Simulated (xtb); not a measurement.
**A workflow on BSiSbH6O (SMILES [SiH3]O[BH][SbH2])**

Wanted: an optimisation with harmonic vibrations (singlet BSiSbH6O, GFN2-xTB), then an optimisation with harmonic vibrations (singlet SiN2H6, GFN2-xTB), then an optimisation with harmonic vibrations (singlet BSi2SbN2H12O, GFN2-xTB) of BH6OSbSi and its partners. 

The results are computed with xtb 6.7.1 later snapshot.

## 1. The structure to begin with

BSiSbH6O has 10 atoms, charge 0, and is taken as a singlet. As SMILES, `[SiH3]O[BH][SbH2]`. The shape comes from GFN2-xTB, which is rough for such elements, and wasn't checked as a minimum. This is one conformer, not always the lowest. The run starts from this shape.

Bond lengths: Si1–O2 1.622 Å, O2–B3 1.298 Å, B3–Sb4 2.259 Å, Si1–H5 1.462 Å, Si1–H6 1.461 Å, Si1–H7 1.464 Å, B3–H8 1.178 Å, Sb4–H9 1.694 Å, Sb4–H10 1.694 Å. Some angles: Si1–O2–B3 154.9°, O2–B3–Sb4 122.2°, O2–Si1–H5 103.0°, O2–Si1–H6 103.5°, O2–Si1–H7 111.9°, O2–B3–H8 119.3°, Sb4–B3–H8 118.5°, B3–Sb4–H9 93.4°, B3–Sb4–H10 92.2°, H5–Si1–H6 114.2°.

## 2. An optimisation with harmonic vibrations at GFN2-xTB (run 1)

File struc.xyz:

```xyz
10

Si    -0.89312     0.88263    -1.10658
O     -0.53850    -0.58614    -0.51655
B      0.05485    -1.41974     0.28139
Sb     1.32830    -0.72707     2.01455
H     -0.79815     0.68718    -2.55215
H     -2.25006     1.12695    -0.62192
H      0.05072     1.90087    -0.64119
H     -0.08354    -2.57739     0.11346
H      0.61836     0.81093     2.05143
H      2.51114    -0.09821     0.97756
```

Command:

```
$ xtb struc.xyz --gfn 2 --ohess tight --chrg 0 | tee struc.out
```

The program printed:

```text
* xtb version 6.7.1
[...]
          :  # basis functions                  34          :
[...]
          :  # electrons                        24          :
[...]
          :  Hamiltonian                  GFN2-xTB          :
[...]
          :  net charge                          0          :
          :  unpaired electrons                  0          :
[...]
   *** convergence criteria satisfied after 15 iterations ***
[...]
   *** GEOMETRY OPTIMIZATION CONVERGED AFTER 31 ITERATIONS ***
[...]
   *** convergence criteria satisfied after 3 iterations ***
[...]
         ::                     SUMMARY                     ::
         :::::::::::::::::::::::::::::::::::::::::::::::::::::
         :: total energy             -12.370922947350 Eh    ::
         :: gradient norm              0.000228942457 Eh/a0 ::
         :: HOMO-LUMO gap              2.927608899302 eV    ::
         ::.................................................::
         :: SCC energy               -12.455234672017 Eh    ::
         :: -> isotropic ES            0.052184598017 Eh    ::
         :: -> anisotropic ES         -0.000149047691 Eh    ::
         :: -> anisotropic XC         -0.001805559054 Eh    ::
         :: -> dispersion             -0.006790286206 Eh    ::
         :: repulsion energy           0.084311724667 Eh    ::
         :: add. restraining           0.000000000000 Eh    ::
         :: total charge               0.000000000000 e     ::
         :::::::::::::::::::::::::::::::::::::::::::::::::::::
[...]
          | TOTAL ENERGY              -12.370922947351 Eh   |
          | TOTAL ENTHALPY            -12.309998146700 Eh   |
          | TOTAL FREE ENERGY         -12.352622525564 Eh   |
          | GRADIENT NORM               0.000228923203 Eh/α |
[...]
```

Standard error:

```text
normal termination of xtb
```

It also wrote xtbopt.xyz:

```text
10
 energy: -12.370922947350 gnorm: 0.000228942457 xtb: 6.7.1
Si          -1.15339572543962        0.91398359911594       -1.11976179827733
O           -0.57146424292981       -0.48780317657376       -0.55493850501978
B            0.10600527071652       -1.22561226554305        0.27627409741892
Sb           1.12310864667933       -0.37837196508440        2.08007368624579
H           -0.59883978096570        0.99182594451342       -2.46802052110616
H           -2.60052611038681        0.71981388819431       -1.06053277389846
H           -0.73790430063866        2.05155427730804       -0.29374057975078
H            0.13767595211730       -2.39113678432012        0.11491550927875
H            1.72061452077642        0.97861447179413        1.26936733621285
H            2.57472577012357       -1.17285798940678        1.75636354887792
```

Wall time 0.3 s (1 thread of Arm Neoverse V2, shared host).

## 3. SiN2H6: an optimisation with harmonic vibrations at GFN2-xTB (run 2)

File input.inp:

```
$chrg 0
$spin 0
$end
```

File start.xyz:

```xyz
9

N     -0.558800     0.925000    -1.203100
N     -0.285500     0.708200     0.159700
Si     0.408400    -0.736600     0.767500
H      0.267900     0.761300    -1.767500
H     -1.290500     0.297600    -1.515600
H     -0.377500     1.549300     0.701800
H      1.729200    -1.040000     0.139600
H     -0.469800    -1.907300     0.484500
H      0.576500    -0.557300     2.233000
```

Command:

```
$ xtb --ohess tight --input input.inp --gfn 2 -- start.xyz > out.txt
```

The program printed:

```text
* xtb version 6.7.1
[...]
          :  # basis functions                  24          :
[...]
          :  # electrons                        20          :
[...]
          :  Hamiltonian                  GFN2-xTB          :
[...]
          :  net charge                          0          :
          :  unpaired electrons                  0          :
[...]
   *** convergence criteria satisfied after 11 iterations ***
[...]
   *** GEOMETRY OPTIMIZATION CONVERGED AFTER 14 ITERATIONS ***
[...]
   *** convergence criteria satisfied after 3 iterations ***
[...]
         ::                     SUMMARY                     ::
         :::::::::::::::::::::::::::::::::::::::::::::::::::::
         :: total energy             -10.605218885422 Eh    ::
         :: gradient norm              0.000098218674 Eh/a0 ::
         :: HOMO-LUMO gap              5.220520052968 eV    ::
         ::.................................................::
         :: SCC energy               -10.708597349247 Eh    ::
         :: -> isotropic ES            0.026187451539 Eh    ::
         :: -> anisotropic ES          0.002466398505 Eh    ::
         :: -> anisotropic XC          0.012237213263 Eh    ::
         :: -> dispersion             -0.004166999300 Eh    ::
         :: repulsion energy           0.103378463825 Eh    ::
         :: add. restraining           0.000000000000 Eh    ::
         :: total charge              -0.000000000000 e     ::
         :::::::::::::::::::::::::::::::::::::::::::::::::::::
[...]
          | TOTAL ENERGY              -10.605218885422 Eh   |
          | TOTAL ENTHALPY            -10.533935664518 Eh   |
          | TOTAL FREE ENERGY         -10.567926985372 Eh   |
          | GRADIENT NORM               0.000098225871 Eh/α |
[...]
```

Standard error:

```text
normal termination of xtb
```

Run time: 0.12 s. Hardware: 1 thread of Arm Neoverse V2, shared host.

## 4. BSi2SbN2H12O: an optimisation with harmonic vibrations at GFN2-xTB (run 3)

File start.xyz:

```xyz
19

Si    -0.89312     0.88263    -1.10658
O     -0.53850    -0.58614    -0.51655
B      0.05485    -1.41974     0.28139
Sb     1.32830    -0.72707     2.01455
H     -0.79815     0.68718    -2.55215
H     -2.25006     1.12695    -0.62192
H      0.05072     1.90087    -0.64119
H     -0.08354    -2.57739     0.11346
H      0.61836     0.81093     2.05143
H      2.51114    -0.09821     0.97756
N      2.91205    -1.16519     5.81627
N      1.91517    -1.75299     6.61604
Si     0.35456    -1.07746     6.83175
H      2.56320    -0.98122     4.88180
H      3.21419    -0.28852     6.22474
H      2.15849    -2.68643     6.89759
H     -0.36575    -0.88747     5.53720
H      0.44183     0.26903     7.46517
H     -0.40865    -2.01037     7.70083
```

Command:

```
$ xtb start.xyz --chrg 0 --ohess tight --gfn 2 > start.out
```

The program printed:

```text
* xtb version 6.7.1
[...]
          :  # basis functions                  58          :
[...]
          :  # electrons                        44          :
[...]
          :  Hamiltonian                  GFN2-xTB          :
[...]
          :  net charge                          0          :
          :  unpaired electrons                  0          :
[...]
   *** convergence criteria satisfied after 13 iterations ***
[...]
   *** GEOMETRY OPTIMIZATION CONVERGED AFTER 90 ITERATIONS ***
[...]
   *** convergence criteria satisfied after 3 iterations ***
[...]
         ::                     SUMMARY                     ::
         :::::::::::::::::::::::::::::::::::::::::::::::::::::
         :: total energy             -22.984763833093 Eh    ::
         :: gradient norm              0.000144133210 Eh/a0 ::
         :: HOMO-LUMO gap              2.950849838553 eV    ::
         ::.................................................::
         :: SCC energy               -23.171473285655 Eh    ::
         :: -> isotropic ES            0.078876511181 Eh    ::
         :: -> anisotropic ES         -0.000949209440 Eh    ::
         :: -> anisotropic XC          0.009887844149 Eh    ::
         :: -> dispersion             -0.016214103653 Eh    ::
         :: repulsion energy           0.186709452562 Eh    ::
         :: add. restraining           0.000000000000 Eh    ::
         :: total charge              -0.000000000000 e     ::
         :::::::::::::::::::::::::::::::::::::::::::::::::::::
[...]
          | TOTAL ENERGY              -22.984763833108 Eh   |
          | TOTAL ENTHALPY            -22.851028150345 Eh   |
          | TOTAL FREE ENERGY         -22.912342456130 Eh   |
          | GRADIENT NORM               0.000143981774 Eh/α |
[...]
```

Standard error:

```text
normal termination of xtb
```

It also wrote xtbopt.xyz:

```text
19
 energy: -22.984763833093 gnorm: 0.000144133210 xtb: 6.7.1
Si          -1.28850430628012        0.35532574331500        0.48907314080186
O           -0.16183200781047       -0.71395418337652        0.94299010316566
B            0.97604898883243       -1.03740938239095        1.48950432912927
Sb           2.39791381111799        0.49576675563887        2.26496254221743
H           -1.46205943216013        0.07001389711991       -0.93193658524359
H           -2.43456173701456        0.02057311192524        1.33132652080926
H           -0.85020079643043        1.73589777052187        0.71939907867888
H            1.24459704392025       -2.17688420395637        1.62207067357155
H            2.38063813935175        1.42683312271351        0.85371112281928
H            3.76066871424612       -0.31268226695875        1.67062829686164
N            2.46809637234124       -1.62385437580071        5.32749696200852
N            1.14330401252089       -1.62747549769851        5.83954636565856
Si          -0.16880783893289       -0.72338249119722        5.18665466760616
H            2.47828028978198       -1.85317963663578        4.33042239133093
H            2.84842529293529       -0.68483147656249        5.42878687433018
H            0.97570230089289       -2.50563260298392        6.30941216908040
H           -0.49847029526225       -1.06823338232728        3.79104464108852
H            0.25160243722343        0.68257240472759        5.22612975263142
H           -1.27560403050809       -1.04003907033456        6.08014079131479
```

Run time: 1.7 s. Hardware: 1 thread of Arm Neoverse V2, shared host.

## 5. What came out

| quantity | value |
| --- | --- |
| run 1, GFN2-xTB: total energy at the end | -12.37092 Eh |
| run 1, GFN2-xTB: dipole moment | 2.34 D |
| run 1, GFN2-xTB: HOMO energy | -9.34 eV |
| run 1, GFN2-xTB: LUMO energy | -6.42 eV |
| run 1, GFN2-xTB: HOMO–LUMO gap | 2.93 eV |
| run 1, GFN2-xTB: dispersion energy | -17.83 kJ/mol |
| run 1, GFN2-xTB: mean polarisability (D4 model) | 90.6 bohr³ |
| run 1, GFN2-xTB: lowest harmonic wavenumber | 62 cm⁻¹ |
| run 1, GFN2-xTB: highest harmonic wavenumber | 2549 cm⁻¹ |
| run 1, GFN2-xTB: zero-point energy | 136.8 kJ/mol |
| SiN2H6: total energy at the end | -10.60522 Eh |
| SiN2H6: dipole moment | 1.05 D |
| SiN2H6: HOMO energy | -9.98 eV |
| SiN2H6: LUMO energy | -4.76 eV |
| SiN2H6: HOMO–LUMO gap | 5.22 eV |
| SiN2H6: dispersion energy | -10.94 kJ/mol |
| SiN2H6: mean polarisability (D4 model) | 51.7 bohr³ |
| SiN2H6: lowest harmonic wavenumber | 150 cm⁻¹ |
| SiN2H6: highest harmonic wavenumber | 3422 cm⁻¹ |
| SiN2H6: zero-point energy | 169.9 kJ/mol |
| BSi2SbN2H12O: total energy at the end | -22.98476 Eh |
| BSi2SbN2H12O: dipole moment | 2.94 D |
| BSi2SbN2H12O: HOMO energy | -9.34 eV |
| BSi2SbN2H12O: LUMO energy | -6.39 eV |
| BSi2SbN2H12O: HOMO–LUMO gap | 2.95 eV |
| BSi2SbN2H12O: dispersion energy | -42.57 kJ/mol |

What this shows: All 24 modes (run 1, GFN2-xTB) are real, so the shape is a minimum at this level. Mulliken charges (run 1, GFN2-xTB) run from -0.37 on O2 to +0.51 on Si1. All 21 modes (SiN2H6) are real, so the shape is a minimum at this level. Mulliken charges (SiN2H6) run from -0.28 on N2 to +0.46 on Si3. 
